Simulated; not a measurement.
**Filling a parabolic well with ω = 0.992 hartree*: electrons 16 to 21**

Which level does each new electron take in a parabolic well with ω = 0.992 hartree*, and at which counts is the dot hardest to charge further? Each count tries a few candidate levels and keeps the lowest.

The numbers are computed with a radial solver (version 2): non-relativistic spin-polarised Kohn-Sham, LDA (Slater exchange, Perdew-Wang correlation), spherically averaged shells.

### 1 What is given

```
well                     : a parabolic well with ω = 0.992 hartree*
functional               : LDA (Slater exchange, Perdew-Wang correlation)
levels                   : named by radial order: 1s, 1p, 1d, 2s, 1f and so on
units                    : effective atomic units, hartree* and bohr*
configuration carried in : 1s2 1p6 1d(up 5, down 2) (N = 15, energy 89.929321)
```

Each count now gets its runs.

### 2 N = 16

Next run: add 1d down. Settings of this run:

```ini
kind = parabolic
xc = PW
omega = 0.992  # hartree
z = 0  # e
electrons = 16
background = 0  # e
configuration = 1s2 1p6 1d(up 5, down 3)
```

Command:

```console
> python run_model.py task.json out
```

task.json names the series; the program runs every candidate in turn, and a move starts from the lowest state found so far. In the records, mag is the spin moment and err the last SCF error; their hartree and bohr are effective units.

The program writes no log. Results of the run, from its result record (rounded, main fields):

```text
{
  "status": "converged",
  "energy_total [hartree]": 99.6322942,
  "energy_kinetic [hartree]": 13.88464,
  "energy_external [hartree]": 38.01253,
  "energy_hartree [hartree]": 54.68571,
  "energy_xc [hartree]": -6.95059,
  "energy_background [hartree]": 0.0,
  "orbitals [level, occupation, hartree, mean radius in bohr]": [
    ["1s up", 1, 8.77244, 1.59634],
    ["1p up", 3, 9.27794, 2.01007],
    ["1d up", 5, 9.84332, 2.30075],
    ["1s down", 1, 8.79683, 1.585],
    ["1p down", 3, 9.30906, 2.00706],
    ["1d down", 3, 9.87594, 2.30256]
  ],
  "r2_mean [bohr^2]": 4.828514,
  "mag [bohr magneton]": 2,
  "err": 3.1e-11
}
```

Next run: add 2s up. Changed: configuration = 1s2 1p6 1d(up 5, down 2) 2s(up 1, down 0).

Result:

```text
{
  "status": "converged",
  "energy_total [hartree]": 99.703763,
  "energy_kinetic [hartree]": 13.90106,
  "energy_external [hartree]": 38.03819,
  "energy_hartree [hartree]": 54.72383,
  "energy_xc [hartree]": -6.959322,
  "energy_background [hartree]": 0.0,
  "orbitals [level, occupation, hartree, mean radius in bohr]": [
    ["1s up", 1, 8.77605, 1.6184],
    ["1p up", 3, 9.26848, 2.02182],
    ["1d up", 5, 9.82759, 2.30555],
    ["2s up", 1, 9.95484, 1.99827],
    ["1s down", 1, 8.84169, 1.62853],
    ["1p down", 3, 9.32869, 2.02172],
    ["1d down", 2, 9.88786, 2.30715]
  ],
  "r2_mean [bohr^2]": 4.831773,
  "mag [bohr magneton]": 4,
  "err": 2.9e-10
}
```

Next run: add 2s down. Changed: configuration = 1s2 1p6 1d(up 5, down 2) 2s(up 0, down 1).

Result:

```text
{
  "status": "converged",
  "energy_total [hartree]": 99.734839,
  "energy_kinetic [hartree]": 13.89969,
  "energy_external [hartree]": 38.05019,
  "energy_hartree [hartree]": 54.71397,
  "energy_xc [hartree]": -6.929006,
  "energy_background [hartree]": 0.0,
  "orbitals [level, occupation, hartree, mean radius in bohr]": [
    ["1s up", 1, 8.80117, 1.64453],
    ["1p up", 3, 9.2792, 2.02574],
    ["1d up", 5, 9.83639, 2.30423],
    ["1s down", 1, 8.81201, 1.60095],
    ["1p down", 3, 9.31447, 2.01772],
    ["1d down", 2, 9.87559, 2.3089],
    ["2s down", 1, 9.98385, 2.00984]
  ],
  "r2_mean [bohr^2]": 4.833297,
  "mag [bohr magneton]": 2,
  "err": 1.2e-09
}
```

Next run: move 1d down to 2s up: the same state as a run above.

Next run: move 1d down to 2s down: the same state as a run above.

Next run: move 1d up to 1d down. Changed: configuration = 1s2 1p6 1d(up 4, down 4).

Result:

```text
{
  "status": "converged",
  "energy_total [hartree]": 99.6485739,
  "energy_kinetic [hartree]": 13.8821,
  "energy_external [hartree]": 38.01816,
  "energy_hartree [hartree]": 54.68197,
  "energy_xc [hartree]": -6.933649,
  "energy_background [hartree]": 0.0,
  "orbitals [level, occupation, hartree, mean radius in bohr]": [
    ["1s up", 1, 8.78393, 1.59087],
    ["1p up", 3, 9.29266, 2.00864],
    ["1d up", 4, 9.85876, 2.30161],
    ["1s down", 1, 8.78393, 1.59087],
    ["1p down", 3, 9.29266, 2.00864],
    ["1d down", 4, 9.85876, 2.30161]
  ],
  "r2_mean [bohr^2]": 4.829228,
  "mag [bohr magneton]": 0,
  "err": 4.2e-11
}
```

Next run: move 1d up to 2s up. Changed: configuration = 1s2 1p6 1d(up 4, down 3) 2s(up 1, down 0).

Result:

```text
{
  "status": "converged",
  "energy_total [hartree]": 99.7472044,
  "energy_kinetic [hartree]": 13.89548,
  "energy_external [hartree]": 38.05363,
  "energy_hartree [hartree]": 54.71291,
  "energy_xc [hartree]": -6.91482,
  "energy_background [hartree]": 0.0,
  "orbitals [level, occupation, hartree, mean radius in bohr]": [
    ["1s up", 1, 8.78663, 1.61291],
    ["1p up", 3, 9.28219, 2.0205],
    ["1d up", 4, 9.84195, 2.3065],
    ["2s up", 1, 9.96321, 2.00167],
    ["1s down", 1, 8.82663, 1.6344],
    ["1p down", 3, 9.31031, 2.02329],
    ["1d down", 3, 9.86871, 2.30614]
  ],
  "r2_mean [bohr^2]": 4.833735,
  "mag [bohr magneton]": 2,
  "err": 3.1e-10
}
```

| candidate | configuration | above the lowest (hartree*) |
| --- | --- | --- |
| add 1d down | 1s2 1p6 1d(up 5, down 3) | lowest |
| add 2s up | 1s2 1p6 1d(up 5, down 2) 2s(up 1, down 0) | 0.0715 |
| add 2s down | 1s2 1p6 1d(up 5, down 2) 2s(up 0, down 1) | 0.103 |
| move 1d down to 2s up | 1s2 1p6 1d(up 5, down 2) 2s(up 1, down 0) | 0.0715 |
| move 1d down to 2s down | 1s2 1p6 1d(up 5, down 2) 2s(up 0, down 1) | 0.103 |
| move 1d up to 1d down | 1s2 1p6 1d(up 4, down 4) | 0.0163 |
| move 1d up to 2s up | 1s2 1p6 1d(up 4, down 3) 2s(up 1, down 0) | 0.115 |

The series goes on from 1s2 1p6 1d(up 5, down 3).

### 3 17 electrons

Next run: add 1d down. Settings of this run:

```ini
kind = parabolic
xc = PW
omega = 0.992  # hartree
z = 0  # e
electrons = 17
background = 0  # e
configuration = 1s2 1p6 1d(up 5, down 4)
```

The program writes no log. Results of the run, from its result record (rounded, main fields):

```text
{
  "status": "converged",
  "energy_total [hartree]": 109.68035,
  "energy_kinetic [hartree]": 14.6819,
  "energy_external [hartree]": 41.64001,
  "energy_hartree [hartree]": 60.77136,
  "energy_xc [hartree]": -7.412921,
  "energy_background [hartree]": 0.0,
  "orbitals [level, occupation, hartree, mean radius in bohr]": [
    ["1s up", 1, 9.15346, 1.6093],
    ["1p up", 3, 9.65059, 2.03114],
    ["1d up", 5, 10.2043, 2.32507],
    ["1s down", 1, 9.16511, 1.60382],
    ["1p down", 3, 9.66538, 2.02977],
    ["1d down", 4, 10.2197, 2.32602]
  ],
  "r2_mean [bohr^2]": 4.978157,
  "mag [bohr magneton]": 1,
  "err": 7.2e-10
}
```

Next run: add 2s up. Changed: configuration = 1s2 1p6 1d(up 5, down 3) 2s(up 1, down 0).

Result:

```text
{
  "status": "converged",
  "energy_total [hartree]": 109.76272,
  "energy_kinetic [hartree]": 14.69839,
  "energy_external [hartree]": 41.67032,
  "energy_hartree [hartree]": 60.79857,
  "energy_xc [hartree]": -7.404554,
  "energy_background [hartree]": 0.0,
  "orbitals [level, occupation, hartree, mean radius in bohr]": [
    ["1s up", 1, 9.1567, 1.63168],
    ["1p up", 3, 9.64092, 2.0429],
    ["1d up", 5, 10.1885, 2.32974],
    ["2s up", 1, 10.3084, 2.01626],
    ["1s down", 1, 9.20785, 1.64877],
    ["1p down", 3, 9.68299, 2.04479],
    ["1d down", 3, 10.2297, 2.3306]
  ],
  "r2_mean [bohr^2]": 4.98178,
  "mag [bohr magneton]": 3,
  "err": 3.5e-10
}
```

Next run: add 2s down. Changed: configuration = 1s2 1p6 1d(up 5, down 3) 2s(up 0, down 1).

Result:

```text
{
  "status": "converged",
  "energy_total [hartree]": 109.782266,
  "energy_kinetic [hartree]": 14.6976,
  "energy_external [hartree]": 41.67787,
  "energy_hartree [hartree]": 60.79234,
  "energy_xc [hartree]": -7.385548,
  "energy_background [hartree]": 0.0,
  "orbitals [level, occupation, hartree, mean radius in bohr]": [
    ["1s up", 1, 9.18218, 1.65897],
    ["1p up", 3, 9.65179, 2.04715],
    ["1d up", 5, 10.1974, 2.32854],
    ["1s down", 1, 9.17957, 1.62043],
    ["1p down", 3, 9.67006, 2.0404],
    ["1d down", 3, 10.2188, 2.332],
    ["2s down", 1, 10.3268, 2.02372]
  ],
  "r2_mean [bohr^2]": 4.982683,
  "mag [bohr magneton]": 1,
  "err": 3.6e-10
}
```

Next run: move 1d down to 2s up: the same state as a run above.

Next run: move 1d down to 2s down: the same state as a run above.

Next run: move 1d up to 2s up. Changed: configuration = 1s2 1p6 1d(up 4, down 4) 2s(up 1, down 0).

Result:

```text
{
  "status": "converged",
  "energy_total [hartree]": 109.788125,
  "energy_kinetic [hartree]": 14.69564,
  "energy_external [hartree]": 41.67951,
  "energy_hartree [hartree]": 60.79178,
  "energy_xc [hartree]": -7.378802,
  "energy_background [hartree]": 0.0,
  "orbitals [level, occupation, hartree, mean radius in bohr]": [
    ["1s up", 1, 9.16749, 1.62621],
    ["1p up", 3, 9.65475, 2.04167],
    ["1d up", 4, 10.2029, 2.33079],
    ["2s up", 1, 10.317, 2.01977],
    ["1s down", 1, 9.19434, 1.65409],
    ["1p down", 3, 9.66658, 2.04605],
    ["1d down", 4, 10.2127, 2.32954]
  ],
  "r2_mean [bohr^2]": 4.982879,
  "mag [bohr magneton]": 1,
  "err": 3.8e-10
}
```

| candidate | configuration | above the lowest (hartree*) |
| --- | --- | --- |
| add 1d down | 1s2 1p6 1d(up 5, down 4) | lowest |
| add 2s up | 1s2 1p6 1d(up 5, down 3) 2s(up 1, down 0) | 0.0824 |
| add 2s down | 1s2 1p6 1d(up 5, down 3) 2s(up 0, down 1) | 0.102 |
| move 1d down to 2s up | 1s2 1p6 1d(up 5, down 3) 2s(up 1, down 0) | 0.0824 |
| move 1d down to 2s down | 1s2 1p6 1d(up 5, down 3) 2s(up 0, down 1) | 0.102 |
| move 1d up to 2s up | 1s2 1p6 1d(up 4, down 4) 2s(up 1, down 0) | 0.108 |

The series goes on from 1s2 1p6 1d(up 5, down 4).

### 4 Electron number 18

Next run: add 1d down. Settings of this run:

```ini
kind = parabolic
xc = PW
omega = 0.992  # hartree
z = 0  # e
electrons = 18
background = 0  # e
configuration = 1s2 1p6 1d10
```

The program writes no log. Results of the run, from its result record (rounded, main fields):

```text
{
  "status": "converged",
  "energy_total [hartree]": 120.070766,
  "energy_kinetic [hartree]": 15.45235,
  "energy_external [hartree]": 45.37217,
  "energy_hartree [hartree]": 67.13333,
  "energy_xc [hartree]": -7.887077,
  "energy_background [hartree]": 0.0,
  "orbitals [level, occupation, hartree, mean radius in bohr]": [
    ["1s up", 1, 9.52892, 1.62181],
    ["1p up", 3, 10.0181, 2.05189],
    ["1d up", 5, 10.5606, 2.34908],
    ["1s down", 1, 9.52892, 1.62181],
    ["1p down", 3, 10.0181, 2.05189],
    ["1d down", 5, 10.5606, 2.34908]
  ],
  "r2_mean [bohr^2]": 5.122992,
  "mag [bohr magneton]": 0,
  "err": 3.1e-10,
  "alpha [bohr^3]": 18.29146
}
```

Next run: add 2s up. Changed: configuration = 1s2 1p6 1d(up 5, down 4) 2s(up 1, down 0).

Result:

```text
{
  "status": "converged",
  "energy_total [hartree]": 120.162305,
  "energy_kinetic [hartree]": 15.46913,
  "energy_external [hartree]": 45.40648,
  "energy_hartree [hartree]": 67.15024,
  "energy_xc [hartree]": -7.863548,
  "energy_background [hartree]": 0.0,
  "orbitals [level, occupation, hartree, mean radius in bohr]": [
    ["1s up", 1, 9.53184, 1.64452],
    ["1p up", 3, 10.0083, 2.06367],
    ["1d up", 5, 10.5449, 2.35362],
    ["2s up", 1, 10.6577, 2.0341],
    ["1s down", 1, 9.56987, 1.66804],
    ["1p down", 3, 10.0341, 2.06718],
    ["1d down", 4, 10.5691, 2.3536]
  ],
  "r2_mean [bohr^2]": 5.126866,
  "mag [bohr magneton]": 2,
  "err": 4.1e-10
}
```

Next run: add 2s down. Changed: configuration = 1s2 1p6 1d(up 5, down 4) 2s(up 0, down 1).

Result:

```text
{
  "status": "converged",
  "energy_total [hartree]": 120.171582,
  "energy_kinetic [hartree]": 15.46879,
  "energy_external [hartree]": 45.41007,
  "energy_hartree [hartree]": 67.14727,
  "energy_xc [hartree]": -7.854554,
  "energy_background [hartree]": 0.0,
  "orbitals [level, occupation, hartree, mean radius in bohr]": [
    ["1s up", 1, 9.55762, 1.67296],
    ["1p up", 3, 10.0193, 2.06823],
    ["1d up", 5, 10.5537, 2.35253],
    ["1s down", 1, 9.54279, 1.63905],
    ["1p down", 3, 10.0222, 2.06251],
    ["1d down", 4, 10.5593, 2.35477],
    ["2s down", 1, 10.6664, 2.03773]
  ],
  "r2_mean [bohr^2]": 5.127272,
  "mag [bohr magneton]": 0,
  "err": 3.8e-10
}
```

Next run: move 1d up to 2s up. Changed: configuration = 1s2 1p6 1d(up 4, down 5) 2s(up 1, down 0).

Result:

```text
{
  "status": "converged",
  "energy_total [hartree]": 120.171582,
  "energy_kinetic [hartree]": 15.46879,
  "energy_external [hartree]": 45.41007,
  "energy_hartree [hartree]": 67.14727,
  "energy_xc [hartree]": -7.854554,
  "energy_background [hartree]": 0.0,
  "orbitals [level, occupation, hartree, mean radius in bohr]": [
    ["1s up", 1, 9.54279, 1.63905],
    ["1p up", 3, 10.0222, 2.06251],
    ["1d up", 4, 10.5593, 2.35477],
    ["2s up", 1, 10.6664, 2.03773],
    ["1s down", 1, 9.55762, 1.67296],
    ["1p down", 3, 10.0193, 2.06823],
    ["1d down", 5, 10.5537, 2.35253]
  ],
  "r2_mean [bohr^2]": 5.127272,
  "mag [bohr magneton]": 0,
  "err": 3.8e-10
}
```

Next run: move 1d down to 2s up: the same state as a run above.

Next run: move 1d down to 2s down: the same state as a run above.

| candidate | configuration | above the lowest (hartree*) |
| --- | --- | --- |
| add 1d down | 1s2 1p6 1d10 | lowest |
| add 2s up | 1s2 1p6 1d(up 5, down 4) 2s(up 1, down 0) | 0.0915 |
| add 2s down | 1s2 1p6 1d(up 5, down 4) 2s(up 0, down 1) | 0.101 |
| move 1d up to 2s up | 1s2 1p6 1d(up 4, down 5) 2s(up 1, down 0) | 0.101 |
| move 1d down to 2s up | 1s2 1p6 1d(up 5, down 4) 2s(up 1, down 0) | 0.0915 |
| move 1d down to 2s down | 1s2 1p6 1d(up 5, down 4) 2s(up 0, down 1) | 0.101 |

Lowest: 1s2 1p6 1d10.

From the same record, its empty bound levels (hartree) and its density (bohr, e/bohr³):

```text
empty: [["2s up", 10.657], ["1f up", 11.156], ["2p up", 11.325], ["2s down", 10.657], ["1f down", 11.156], ["2p down", 11.325]]
r: [0.09054, 0.318, 0.5455, 0.773, 1.001, 1.228, 1.456, 1.683, 1.911, 2.138, 2.366, 2.593, 2.821, 3.048, 3.276, 3.503, 3.731, 3.958, 4.186, 4.413]
n: [0.1131, 0.12, 0.1346, 0.1563, 0.1827, 0.2083, 0.2269, 0.2318, 0.2195, 0.1907, 0.1504, 0.107, 0.06794, 0.03844, 0.01921, 0.008509, 0.003313, 0.001146, 0.0003481, 9.407e-05]
```

(Part 1 of 2 ends here.)
